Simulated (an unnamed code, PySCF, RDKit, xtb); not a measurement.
# Which structure has the formula C2H6FSi+?, part 2 of 2

Only the formula C2H6FSi+ is given (charge +1). Aim: find the structure of lowest free energy at 298.15 K, then its properties.

xtb, the unnamed code and PySCF; isolated molecules. Earlier steps stand in the parts before.

## 12. c024a at CCSD(T)/def2-SVP

Input file input.yaml:

```yaml
crystal:
  periodic: [false, false, false]
  atoms:
    - {symbol: C, position_ang: [-1.899715, -2.721851, -2.506002]}
    - {symbol: C, position_ang: [-1.247964, -2.572587, -1.128337]}
    - {symbol: F, position_ang: [0.646134, -0.965552, 0.417728]}
    - {symbol: Si, position_ang: [-0.072604, -1.196395, -0.968076]}
    - {symbol: H, position_ang: [-2.584427, -3.580741, -2.480698]}
    - {symbol: H, position_ang: [-1.161640, -2.914484, -3.297391]}
    - {symbol: H, position_ang: [-2.491990, -1.838800, -2.784542]}
    - {symbol: H, position_ang: [-0.685285, -3.476885, -0.814640]}
    - {symbol: H, position_ang: [-1.986647, -2.424355, -0.312824]}
    - {symbol: H, position_ang: [0.345945, -0.201899, -1.975672]}
basis:
  gaussian:
    orbitals: def2-SVP
total_charge: 1
magnetization:
  spin_polarized: false
  initial_magnetization: 0
correlation:
  method: ccsd_t
  frozen_orbitals: {C: 1, Si: 5, F: 1, H: 0}
```

Command:

```
$ dft run input.yaml --threads 1 --pin off --max-ram 2610MiB --events-out events.jsonl --progress --plain --runs-dir runs
```

What it wrote, shortened:

```text
Warning: RAYON_NUM_THREADS=1 ignored (pool sized by the plan → 1); use --threads N
Functional definition: HF
  name "HF"
[...]
900 factors; integrals over basis functions are off by at most 1.3e-3 eV
[...]
mean field -12711.38688464 eV, -467.1348519228 hartree, gradient 2.7e-6 eV, S^2 0.000000; 0 other end points of the search recorded, 0 dependent functions left out
8 core orbitals not correlated: weight in the atoms' cores, before any rotation towards them, 1.000 or more for the frozen orbitals, at most 0.000 for the correlated occupied ones
reference -12711.38688464 eV, -467.1348519228 hartree; 12, 12 occupied and 70, 70 virtual orbitals, 900 factors
second order -15.05516345 eV of doubles, -0.00000000 eV of singles
cycle   1  -15.69312487 eV  change   -6.4e-1 eV  update   9.3e-2
[...]
cycle   9  -16.19066048 eV  change   -1.3e-5 eV  update   1.6e-5
perturbative correction -0.40329622 eV, -0.0148208626 hartree
Total energy: -12727.98084134 eV, -467.7446685838 hartree
```

Run time: 7.2 s. Hardware: 1 thread of Arm Neoverse V2, shared host.

## 13. The ranking

Energies in kcal/mol from c847a; G adds the thermal terms to the CCSD(T)/def2-SVP + MP2/def2-TZVPP - MP2/def2-SVP energy. The columns left of the relaxed level are at the tight-binding geometries.

```
label      SMILES     spin  GFN2-xTB  HF/STO-3G  r2SCAN-D4/def2-SVP  PBE0-D3(BJ)/def2-SVP  HF/def2-SVP  MP2/def2-SVP  CCSD(T)/def2-SVP + MP2/def2-TZVPP - MP2/def2-SVP     G  share at equilibrium     T1
c847a  C[Si+](C)F  singlet       0.0        0.0                 0.0                   0.0          0.0           0.0                                               0.0   0.0               100.0 %  0.013
c024a   CC[SiH+]F  singlet       4.5       21.0                25.2                  24.1         22.1          22.0                                              23.7  24.8               < 0.1 %  0.013
```

Lowest found: c847a, `C[Si+](C)F`, a singlet of point group C1. Bond lengths: C1–Si4 1.811 Å, C2–Si4 1.811 Å, F3–Si4 1.583 Å, C1–H5 1.107 Å, C1–H6 1.102 Å, C1–H7 1.101 Å, C2–H8 1.102 Å, C2–H9 1.108 Å, C2–H10 1.101 Å. Some angles: C1–Si4–C2 129.8°, C1–Si4–F3 115.0°, C2–Si4–F3 115.2°, Si4–C1–H5 108.2°, Si4–C1–H6 110.8°, Si4–C1–H7 111.4°, Si4–C2–H8 111.1°, Si4–C2–H9 108.1°, Si4–C2–H10 111.1°, H5–C1–H6 107.4°.

```xyz
10

C    -1.1501   -3.0658   -2.9802
C    -1.3679   -1.0955   -0.3668
F     0.4463   -3.3045   -0.6123
Si   -0.7013   -2.4797   -1.3262
H    -0.4465   -2.6177   -3.7086
H    -1.0439   -4.1606   -3.0496
H    -2.1700   -2.7537   -3.2541
H    -1.7421   -0.2975   -1.0279
H    -2.2242   -1.4690    0.2280
H    -0.6162   -0.7023    0.3357
```

## 14. Density, orbitals and dipole (PBE0/def2-TZVPD)

Input file input.yaml:

```yaml
crystal:
  periodic: [false, false, false]
  atoms:
    - symbol: C
      position_ang: [-1.150129, -3.065770, -2.980246]
    - symbol: C
      position_ang: [-1.367933, -1.095513, -0.366826]
    - symbol: F
      position_ang: [0.446311, -3.304460, -0.612326]
    - symbol: Si
      position_ang: [-0.701319, -2.479668, -1.326226]
    - symbol: H
      position_ang: [-0.446530, -2.617653, -3.708616]
    - symbol: H
      position_ang: [-1.043911, -4.160576, -3.049626]
    - symbol: H
      position_ang: [-2.170028, -2.753670, -3.254115]
    - symbol: H
      position_ang: [-1.742098, -0.297520, -1.027927]
    - symbol: H
      position_ang: [-2.224242, -1.468983, 0.228011]
    - symbol: H
      position_ang: [-0.616218, -0.702278, 0.335730]
basis:
  gaussian:
    orbitals: def2-TZVPD
total_charge: 1
hamiltonian:
  xc: pbe0
output: {forces: true, orbitals: {seedname: orbitals}}
```

Command:

```
$ dft run input.yaml --threads 1 --pin off --max-ram 2610MiB --events-out events.jsonl --progress --plain --runs-dir runs
```

What it wrote, shortened:

```text
Warning: RAYON_NUM_THREADS=1 ignored (pool sized by the plan → 1); use --threads N
[... 2 set-up lines as earlier in the session ...]
[...]
1147 factors; their error is unknown
[...]
mean field -12754.33580113 eV, -468.7131954921 hartree, gradient 1.5e-5 eV, S^2 0.000000; 0 other end points of the search recorded, 0 dependent functions left out
[...]
reference -12754.33583516 eV, -468.7131967429 hartree; 20, 20 occupied and 191, 191 virtual orbitals, 1147 factors
[...]
Atom 5 at    -1.043911    -4.160576    -3.049626 Å, force    -0.031311     0.280738     0.038062 eV/Å
Atom 6 at    -2.170028    -2.753670    -3.254115 Å, force     0.257967    -0.071562     0.083392 eV/Å
Atom 7 at    -1.742098    -0.297520    -1.027927 Å, force     0.098167    -0.209526     0.154417 eV/Å
Atom 8 at    -2.224242    -1.468983     0.228011 Å, force     0.193613     0.078522    -0.140719 eV/Å
Atom 9 at    -0.616218    -0.702278     0.335730 Å, force    -0.181509    -0.107578    -0.194961 eV/Å
Dipole moment:    -0.448689     0.321577    -0.279680 e Å
```

Run time: 11 s. Hardware: 1 thread of Arm Neoverse V2, shared host.

## 15. Frequencies after a tight-binding relaxation (GFN2-xTB)

Input file start.xyz:

```xyz
10
c847a
C     -1.150129    -3.065770    -2.980246
C     -1.367933    -1.095513    -0.366826
F      0.446311    -3.304460    -0.612326
Si    -0.701319    -2.479668    -1.326226
H     -0.446530    -2.617653    -3.708616
H     -1.043911    -4.160576    -3.049626
H     -2.170028    -2.753670    -3.254115
H     -1.742098    -0.297520    -1.027927
H     -2.224242    -1.468983     0.228011
H     -0.616218    -0.702278     0.335730
```

Command:

```
$ xtb start.xyz --gfn 2 --ohess tight --chrg 1
```

What it wrote, shortened:

```text
[...]
         ::                     SUMMARY                     ::
         :::::::::::::::::::::::::::::::::::::::::::::::::::::
         :: total energy             -13.407844315176 Eh    ::
         :: gradient norm              0.000227651303 Eh/a0 ::
         :: HOMO-LUMO gap              4.614845267789 eV    ::
         ::.................................................::
         :: SCC energy               -13.551539011610 Eh    ::
         :: -> isotropic ES            0.119774217781 Eh    ::
         :: -> anisotropic ES         -0.017015465658 Eh    ::
         :: -> anisotropic XC         -0.008090221487 Eh    ::
         :: -> dispersion             -0.003666260296 Eh    ::
         :: repulsion energy           0.143694696434 Eh    ::
         :: add. restraining           0.000000000000 Eh    ::
         :: total charge               1.000000000000 e     ::
         :::::::::::::::::::::::::::::::::::::::::::::::::::::
[...]
          | TOTAL ENERGY              -13.407844315350 Eh   |
          | TOTAL ENTHALPY            -13.326168438150 Eh   |
          | TOTAL FREE ENERGY         -13.365007901969 Eh   |
          | GRADIENT NORM               0.000227583998 Eh/α |
[...]
```

## 16. Electronic excitations (TD-PBE0/def2-SVPD)

An in-house driver calls PySCF's response routines at TD-PBE0/def2-SVPD; it has no typed input.

What it wrote:

```text
coarse grid: 8608 points
cycle   1  E = -468.2713725340  dE =  4.505e-01  |g| = 5.718e-01  |ddm| = 3.559e+00
cycle   2  E = -468.2111308534  dE =  6.024e-02  |g| = 8.487e-01  |ddm| = 1.495e+00
cycle   3  E = -468.3426039057  dE = -1.315e-01  |g| = 1.168e-01  |ddm| = 7.634e-01
cycle   4  E = -468.3452723345  dE = -2.668e-03  |g| = 2.280e-02  |ddm| = 1.413e-01
cycle   5  E = -468.3453999990  dE = -1.277e-04  |g| = 4.350e-03  |ddm| = 2.679e-02
cycle   6  E = -468.3454045438  dE = -4.545e-06  |g| = 7.171e-04  |ddm| = 6.651e-03
final grid: 78184 points
cycle   7  E = -468.4044267885  dE = -1.322e-05  |g| = 6.051e-03  |ddm| = 3.752e-02
cycle   8  E = -468.4044245076  dE =  2.281e-06  |g| = 6.810e-03  |ddm| = 1.253e-02
cycle   9  E = -468.4044360799  dE = -1.157e-05  |g| = 8.092e-04  |ddm| = 6.623e-03
cycle  10  E = -468.4044361888  dE = -1.089e-07  |g| = 6.726e-05  |ddm| = 5.939e-04
cycle  11  E = -468.4044361897  dE = -8.959e-10  |g| = 2.961e-05  |ddm| = 1.330e-04
converged SCF energy = -468.4044361897

Static polarisability (au): isotropic 42.910, principal 35.285 40.926 52.518

Singlet excitations
state   eV       nm        f      main configurations
  1   6.0715    204.2   0.00003   H->L 0.99
  2   7.7820    159.3   0.00129   H-1->L 0.99
  3   8.0104    154.8   0.00833   H-3->L 0.82, H-2->L 0.16
  4   8.1652    151.8   0.02236   H-2->L 0.66, H->L+1 0.20, H-3->L 0.13
  5   8.5117    145.7   0.02483   H-4->L 0.94
  6   8.6630    143.1   0.25797   H->L+1 0.72, H-2->L 0.13
  7   9.0095    137.6   0.03853   H-5->L 0.94
  8   9.2326    134.3   0.00001   H-7->L 0.93

Triplet excitations (Tamm-Dancoff, eV): 5.5836 7.3871 7.5375
```

The roots found:

```
excited state  energy (eV)  strength
            1        6.072    0.0000
            2        7.782    0.0013
            3        8.010    0.0083
            4        8.165    0.0224
            5        8.512    0.0248
            6        8.663    0.2580
            7        9.009    0.0385
            8        9.233    0.0000
```

## 17. NMR shieldings (GIAO PBE0/pcSseg-1)

An in-house driver calls PySCF's response routines at GIAO PBE0/pcSseg-1; it has no typed input.

What it wrote:

```text
coarse grid: 8608 points
cycle   1  E = -468.4812390014  dE =  4.797e-01  |g| = 6.168e-01  |ddm| = 2.687e+00
cycle   2  E = -468.4119295964  dE =  6.931e-02  |g| = 9.366e-01  |ddm| = 1.106e+00
cycle   3  E = -468.5575251191  dE = -1.456e-01  |g| = 1.228e-01  |ddm| = 6.058e-01
cycle   4  E = -468.5603316904  dE = -2.807e-03  |g| = 2.344e-02  |ddm| = 1.034e-01
cycle   5  E = -468.5604506487  dE = -1.190e-04  |g| = 4.752e-03  |ddm| = 1.682e-02
cycle   6  E = -468.5604557860  dE = -5.137e-06  |g| = 7.084e-04  |ddm| = 4.765e-03
final grid: 78184 points
cycle   7  E = -468.5886022666  dE = -1.714e-05  |g| = 6.174e-03  |ddm| = 1.292e-02
cycle   8  E = -468.5886001161  dE =  2.151e-06  |g| = 6.881e-03  |ddm| = 8.605e-03
cycle   9  E = -468.5886117723  dE = -1.166e-05  |g| = 7.348e-04  |ddm| = 4.678e-03
cycle  10  E = -468.5886118460  dE = -7.371e-08  |g| = 1.771e-04  |ddm| = 4.763e-04
cycle  11  E = -468.5886118504  dE = -4.322e-09  |g| = 2.795e-05  |ddm| = 1.144e-04
cycle  12  E = -468.5886118505  dE = -1.663e-10  |g| = 4.715e-06  |ddm| = 3.582e-05
converged SCF energy = -468.5886118505

GIAO shielding tensors (ppm)
atom      isotropic    diamagn.    paramagn.     s11        s22        s33       span
  0 C      176.991     258.030     -81.039    156.993    171.768    202.212     45.219
  1 C      176.799     260.811     -84.012    155.761    171.822    202.815     47.055
  2 F      188.583     468.561    -279.978     13.085    226.331    326.333    313.247
  3 Si     122.605     881.773    -759.168   -173.217    178.712    362.319    535.536
  4 H       29.024      28.079       0.945     25.084     25.715     36.273     11.189
  5 H       28.908      21.468       7.440     24.245     25.843     36.636     12.390
  6 H       29.062      26.400       2.662     24.956     26.757     35.472     10.516
  7 H       29.037      32.045      -3.009     24.974     26.668     35.469     10.495
  8 H       29.028      27.951       1.077     25.147     25.744     36.192     11.045
  9 H       28.904      34.196      -5.292     24.176     25.866     36.669     12.493
```

Isotropic shieldings, averaged over atoms that the bond graph makes equivalent (absolute, not shifts):

```
                  atoms  shielding (ppm)
                 C1, C2            176.9
                     F3            188.6
                    Si4            122.6
H5, H6, H7, H8, H9, H10            28.99
```

## 18. One electron fewer at the same geometry (PBE0/def2-TZVPD)

Input file input.yaml:

```yaml
crystal:
  periodic: [false, false, false]
  atoms:
    - {symbol: C, position_ang: [-1.150129, -3.065770, -2.980246]}
    - {symbol: C, position_ang: [-1.367933, -1.095513, -0.366826]}
    - {symbol: F, position_ang: [0.446311, -3.304460, -0.612326]}
    - {symbol: Si, position_ang: [-0.701319, -2.479668, -1.326226]}
    - {symbol: H, position_ang: [-0.446530, -2.617653, -3.708616]}
    - {symbol: H, position_ang: [-1.043911, -4.160576, -3.049626]}
    - {symbol: H, position_ang: [-2.170028, -2.753670, -3.254115]}
    - {symbol: H, position_ang: [-1.742098, -0.297520, -1.027927]}
    - {symbol: H, position_ang: [-2.224242, -1.468983, 0.228011]}
    - {symbol: H, position_ang: [-0.616218, -0.702278, 0.335730]}
basis:
  gaussian: {orbitals: def2-TZVPD}
total_charge: 2
magnetization: {spin_polarized: true, initial_magnetization: 1}
hamiltonian: {xc: pbe0}
```

Command:

```
$ dft run input.yaml --threads 1 --pin off --max-ram 2610MiB --events-out events.jsonl --progress --plain --runs-dir runs
```

What it wrote, shortened:

```text
Warning: RAYON_NUM_THREADS=1 ignored (pool sized by the plan → 1); use --threads N
[... 2 set-up lines as earlier in the session ...]
[...]
1147 factors; their error is unknown
[...]
mean field -12736.55360390 eV, -468.0597117971 hartree, gradient 7.1e-5 eV, S^2 0.759875; 0 other end points of the search recorded, 0 dependent functions left out
reference -12736.55363593 eV, -468.0597129744 hartree; 20, 19 occupied and 191, 192 virtual orbitals, 1147 factors
Total energy: -12736.55363593 eV, -468.0597129744 hartree
```

It took 15 s on 1 thread of Arm Neoverse V2, shared host; peak memory 0.54 GiB.

Difference from the parent: 17.78 eV.

## 19. One electron more at the same geometry (PBE0/def2-TZVPD)

input.yaml, as its differences from that of step 18:

```diff
@@ -15,4 +15,4 @@
   gaussian: {orbitals: def2-TZVPD}
-total_charge: 2
 magnetization: {spin_polarized: true, initial_magnetization: 1}
-hamiltonian: {xc: pbe0}
+hamiltonian: {xc: {name: PBE0}}
+scf: {lower_state_search: "off"}
```

Command:

```
$ dft run input.yaml --threads 1 --pin off --max-ram 2610MiB --events-out events.jsonl --progress --plain --runs-dir runs
```

What it wrote, shortened:

```text
Warning: RAYON_NUM_THREADS=1 ignored (pool sized by the plan → 1); use --threads N
[... 2 set-up lines as earlier in the session ...]
[...]
1147 factors; their error is unknown
[...]
mean field -12760.09643460 eV, -468.9248948674 hartree, gradient 5.2e-6 eV, S^2 0.757481; 0 other end points of the search recorded, 0 dependent functions left out
reference -12760.09647549 eV, -468.9248963701 hartree; 21, 20 occupied and 190, 191 virtual orbitals, 1147 factors
Total energy: -12760.09647549 eV, -468.9248963701 hartree
Checks for a lower state left out: stability, starts, cluster_reference, orbital_swaps, neighbouring_geometries, increment
```

It took 10 s on 1 thread of Arm Neoverse V2, shared host.

Parent less the species with the added electron: 5.76 eV.

## 20. The triplet at the same geometry (PBE0/def2-TZVPD)

input.yaml, as its differences from that of step 19:

```diff
@@ -14,5 +14,9 @@
 basis:
-  gaussian: {orbitals: def2-TZVPD}
-magnetization: {spin_polarized: true, initial_magnetization: 1}
-hamiltonian: {xc: {name: PBE0}}
-scf: {lower_state_search: "off"}
+  gaussian:
+    orbitals: def2-TZVPD
+total_charge: 1
+magnetization:
+  spin_polarized: true
+  initial_magnetization: 2
+hamiltonian:
+  xc: pbe0
```

Command:

```
$ dft run input.yaml --threads 1 --pin off --max-ram 2610MiB --events-out events.jsonl --progress --plain --runs-dir runs
```

What it wrote, shortened:

```text
Warning: RAYON_NUM_THREADS=1 ignored (pool sized by the plan → 1); use --threads N
[... 2 set-up lines as earlier in the session ...]
[...]
1147 factors; their error is unknown
[...]
mean field -12748.72502579 eV, -468.5070033014 hartree, gradient 4.0e-5 eV, S^2 2.004592; 0 other end points of the search recorded, 0 dependent functions left out
reference -12748.72506221 eV, -468.5070046398 hartree; 21, 19 occupied and 190, 192 virtual orbitals, 1147 factors
Total energy: -12748.72506221 eV, -468.5070046398 hartree
```

Wall time 15 s (1 thread of Arm Neoverse V2, shared host); peak memory 0.54 GiB.

It lies 5.61 eV above the singlet.

## 21. Outcome

This closing draws on all 2 parts.

| quantity | value |
| --- | --- |
| lowest structure found | C[Si+](C)F, singlet, C1 |
| next finalist | CC[SiH+]F, singlet, 24.8 kcal/mol higher in G |
| share at equilibrium, among the finalists | 100.0 % |
| funnel | 21 starts, 16 minima at GFN2-xTB, 7 screening runs, 3 relaxed, 2 ranked |
| harmonic wavenumbers, lowest and highest (PBE0-D3(BJ)/def2-SVP) | 28 and 3186 cm⁻¹ |
| rotational constants, same geometry | 0.2327, 0.1828, 0.1065 cm⁻¹ |
| HOMO energy (PBE0/def2-TZVPD) | -15.52 eV |
| LUMO energy (PBE0/def2-TZVPD) | -7.70 eV |
| HOMO–LUMO gap (PBE0/def2-TZVPD) | 7.82 eV |
| lowest excitation (TD-PBE0/def2-SVPD) | 6.07 eV (f = 0.000) |
| strongest of the states computed, same level | 8.66 eV (f = 0.258) |
| lowest triplet excitation, same level, Tamm-Dancoff | 5.58 eV |
| vertical ionisation energy | 17.78 eV |
| vertical recombination energy (electron added) | 5.76 eV |
| vertical triplet less singlet | +5.61 eV |

`C[Si+](C)F` comes out lowest. The margin of 24.8 kcal/mol over the next finalist is beyond the usual error of the last level; it says nothing of structures that weren't ranked. GFN2-xTB, HF/STO-3G, r2SCAN-D4/def2-SVP, PBE0-D3(BJ)/def2-SVP, HF/def2-SVP and MP2/def2-SVP already put its bonding pattern lowest among the structures in one piece. Lowest found is not proven lowest: the search is finite, and each finalist counts with one conformer. Patterns outside the rules of the enumeration were met only by chance.
